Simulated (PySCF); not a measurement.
# Si2H6O7 (SMILES O[Si](O)(O)O[Si](O)(O)O) at 4 levels

Wanted: a comparison of 4 runs (B2PLYP/def2-SVP, CAM-B3LYP/def2-SVP, M06-2X/def2-SVP, wB97X/def2-SVP) of Si2H6O7. Input form: a Python script.

The results are computed with PySCF 2.14.0.

### Step 1. The molecule

The species is Si2H6O7 (15 atoms), meant as a singlet with charge 0. As SMILES, `O[Si](O)(O)O[Si](O)(O)O`. The shape is that of a PBE0-D4/def2-TZVP optimisation. This is one conformer, not always the lowest.

Bond lengths: O1–Si2 1.630 Å, Si2–O3 1.622 Å, Si2–O4 1.640 Å, Si2–O5 1.628 Å, O5–Si6 1.628 Å, Si6–O7 1.640 Å, Si6–O8 1.622 Å, Si6–O9 1.630 Å, O1–H10 0.963 Å, O3–H11 0.958 Å, O4–H12 0.958 Å, O7–H13 0.958 Å, O8–H14 0.958 Å, O9–H15 0.963 Å. Some angles: O1–Si2–O3 108.1°, O1–Si2–O4 113.7°, O1–Si2–O5 110.0°, O3–Si2–O4 108.4°, O3–Si2–O5 113.4°, O4–Si2–O5 103.3°, Si2–O5–Si6 128.2°, O5–Si6–O7 103.3°, O5–Si6–O8 113.4°, O5–Si6–O9 110.0°.

### Step 2. The energy at B2PLYP/def2-SVP (run 1)

Input file run.py:

```python
from pyscf import gto, dft, mp

molecule = gto.Mole()
molecule.atom = [
    ('O', (-1.128140, 0.998840, -1.724240)),
    ('Si', (-0.854130, -0.483910, -1.106030)),
    ('O', (-1.046820, -1.569940, -2.294730)),
    ('O', (-1.861390, -0.881060, 0.125650)),
    ('O', (0.618750, -0.535010, -0.414950)),
    ('Si', (1.132590, 0.243100, 0.919230)),
    ('O', (0.783030, 1.812660, 0.597270)),
    ('O', (2.730280, 0.115100, 1.165410)),
    ('O', (0.368200, -0.341800, 2.234310)),
    ('H', (-0.705570, 1.712520, -1.234420)),
    ('H', (-0.763300, -1.305240, -3.170900)),
    ('H', (-2.798580, -0.930510, -0.066820)),
    ('H', (1.023560, 2.464470, 1.256880)),
    ('H', (3.031800, -0.654930, 1.649410)),
    ('H', (-0.530270, -0.644320, 2.063930)),
]
molecule.verbose = 3
molecule.max_memory = 1860
molecule.basis = 'def2-svp'
molecule.spin = 0
molecule.charge = 0
molecule.build()

mf = dft.RKS(molecule)
mf.xc = '0.53*HF + 0.47*B88, 0.73*LYP'
mf.grids.level = 5
mf.conv_tol = 1e-10
mf.kernel()
if not mf.converged:
    mf = mf.newton().run(mf.mo_coeff, mf.mo_occ)

pt = mp.MP2(mf, frozen=17).run()
etot = mf.e_tot + 0.27 * pt.e_corr
print('PT2 part  %.8f' % (0.27 * pt.e_corr))
print(f'total energy: {etot:.8f} hartree')
```

Launch:

```sh
$ OMP_NUM_THREADS=1 python run.py
```

Standard output:

```text
converged SCF energy = -1107.79975947545
E(RMP2) = -1109.57146115209  E_corr = -1.77170167663704
E(SCS-RMP2) = -1109.50950739243  E_corr = -1.70974791698531
PT2 part  -0.47835945
total energy: -1108.27811893 hartree
```

Wall time 3.4 min (1 thread of Intel Xeon at 2.50GHz (Skylake/Cascade Lake), shared host); peak memory 1.3 GiB.

### Step 3. The energy at CAM-B3LYP/def2-SVP (run 2)

Input file calc.py:

```python
from pyscf import gto, dft

system = gto.M(
    atom='''
O     -1.128140     0.998840    -1.724240
Si    -0.854130    -0.483910    -1.106030
O     -1.046820    -1.569940    -2.294730
O     -1.861390    -0.881060     0.125650
O      0.618750    -0.535010    -0.414950
Si     1.132590     0.243100     0.919230
O      0.783030     1.812660     0.597270
O      2.730280     0.115100     1.165410
O      0.368200    -0.341800     2.234310
H     -0.705570     1.712520    -1.234420
H     -0.763300    -1.305240    -3.170900
H     -2.798580    -0.930510    -0.066820
H      1.023560     2.464470     1.256880
H      3.031800    -0.654930     1.649410
H     -0.530270    -0.644320     2.063930
''',
    basis='def2-svp',
    max_memory=1860,
    verbose=4,
)

mf = dft.RKS(system, xc='cam-b3lyp')
mf.conv_tol = 1e-10
mf.grids.level = 5
mf.kernel()
if not mf.converged:
    mf = mf.newton().run(mf.mo_coeff, mf.mo_occ)

energy = mf.e_tot
print('E(%s) = %.9f' % ('CAM-B3LYP', energy))
```

Launch:

```sh
$ OMP_NUM_THREADS=1 python calc.py
```

Standard output:

```text
PySCF version 2.14.0

[... 85 lines left out ...]
converged SCF energy = -1108.82793463987
E(CAM-B3LYP) = -1108.827934640
```

It took 6.1 min on 1 thread of Intel Xeon at 2.50GHz (Skylake/Cascade Lake), shared host; peak memory 1.3 GiB.

### Step 4. A single-point energy at M06-2X/def2-SVP (run 3)

Input file input.py:

```python
from pyscf import gto, dft

mol = gto.Mole()
mol.atom = '''
O   -1.128140   0.998840  -1.724240
Si  -0.854130  -0.483910  -1.106030
O   -1.046820  -1.569940  -2.294730
O   -1.861390  -0.881060   0.125650
O    0.618750  -0.535010  -0.414950
Si   1.132590   0.243100   0.919230
O    0.783030   1.812660   0.597270
O    2.730280   0.115100   1.165410
O    0.368200  -0.341800   2.234310
H   -0.705570   1.712520  -1.234420
H   -0.763300  -1.305240  -3.170900
H   -2.798580  -0.930510  -0.066820
H    1.023560   2.464470   1.256880
H    3.031800  -0.654930   1.649410
H   -0.530270  -0.644320   2.063930
'''
mol.charge = 0
mol.verbose = 3
mol.basis = 'def2-svp'
mol.max_memory = 1860
mol.build()

mf = dft.RKS(mol)
mf.xc = 'm06-2x'
mf.conv_tol = 1e-10
mf.grids.level = 5
mf.kernel()
if not mf.converged:
    mf = mf.newton().run(mf.mo_coeff, mf.mo_occ)

etot = mf.e_tot
print('E = %.10f Eh' % etot)
```

Launch:

```sh
$ OMP_NUM_THREADS=1 python input.py
```

Standard output:

```text
converged SCF energy = -1108.76409349895
E = -1108.7640934990 Eh
```

Wall time 6 min (1 thread of Intel Xeon at 2.50GHz (Skylake/Cascade Lake), shared host); peak memory 1.3 GiB.

### Step 5. A single-point energy at wB97X/def2-SVP (run 4)

Input file input.py:

```python
from pyscf import gto, dft

molecule = gto.Mole()
molecule.atom = [
    ('O', (-1.128140, 0.998840, -1.724240)),
    ('Si', (-0.854130, -0.483910, -1.106030)),
    ('O', (-1.046820, -1.569940, -2.294730)),
    ('O', (-1.861390, -0.881060, 0.125650)),
    ('O', (0.618750, -0.535010, -0.414950)),
    ('Si', (1.132590, 0.243100, 0.919230)),
    ('O', (0.783030, 1.812660, 0.597270)),
    ('O', (2.730280, 0.115100, 1.165410)),
    ('O', (0.368200, -0.341800, 2.234310)),
    ('H', (-0.705570, 1.712520, -1.234420)),
    ('H', (-0.763300, -1.305240, -3.170900)),
    ('H', (-2.798580, -0.930510, -0.066820)),
    ('H', (1.023560, 2.464470, 1.256880)),
    ('H', (3.031800, -0.654930, 1.649410)),
    ('H', (-0.530270, -0.644320, 2.063930)),
]
molecule.spin = 0
molecule.max_memory = 1860
molecule.verbose = 3
molecule.basis = 'def2-svp'
molecule.build()

myscf = dft.RKS(molecule)
myscf.xc = 'wb97x'
myscf.conv_tol = 1e-10
myscf.grids.level = 5
myscf.kernel()
if not myscf.converged:
    myscf = myscf.newton().run(myscf.mo_coeff, myscf.mo_occ)

etot = myscf.e_tot
print('E = %.10f Eh' % etot)
```

Launch:

```sh
$ OMP_NUM_THREADS=1 python input.py
```

Standard output:

```text
converged SCF energy = -1108.8319887294
E = -1108.8319887294 Eh
```

It took 5.7 min on 1 thread of Intel Xeon at 2.50GHz (Skylake/Cascade Lake), shared host; peak memory 1.3 GiB.

### Step 6. Overview of the runs

| run | level | frozen core orbitals | energy (Eh) | dipole moment (D) | HOMO energy (eV) | LUMO energy (eV) | wall time |
| --- | --- | --- | --- | --- | --- | --- | --- |
| 1 | B2PLYP/def2-SVP | 17 | -1108.278119 | 1.31 | -10.52 | 1.95 | 3.4 min |
| 2 | CAM-B3LYP/def2-SVP | – | -1108.827935 | 1.28 | -10.21 | 1.75 | 6.1 min |
| 3 | M06-2X/def2-SVP | – | -1108.764093 | 1.28 | -10.54 | 1.56 | 6 min |
| 4 | wB97X/def2-SVP | – | -1108.831989 | 1.28 | -11.30 | 3.06 | 5.7 min |

### Step 7. What came out

| quantity | value |
| --- | --- |
| run 4: total energy | -1108.83199 Eh |
| run 4: dipole moment | 1.28 D |
| run 4: HOMO energy | -11.30 eV |
| run 4: LUMO energy | 3.06 eV |
| run 4: HOMO–LUMO gap | 14.35 eV |

What this shows: The dipole moment (its size) runs from 1.28 D (wB97X/def2-SVP) to 1.31 D (B2PLYP/def2-SVP). A double hybrid's value is that of its SCF part. The HOMO–LUMO gap runs from 11.96 eV (CAM-B3LYP/def2-SVP) to 14.35 eV (wB97X/def2-SVP). Totals of different functionals can't be ranked against each other. All runs together took 21 min, the longest 6.1 min.
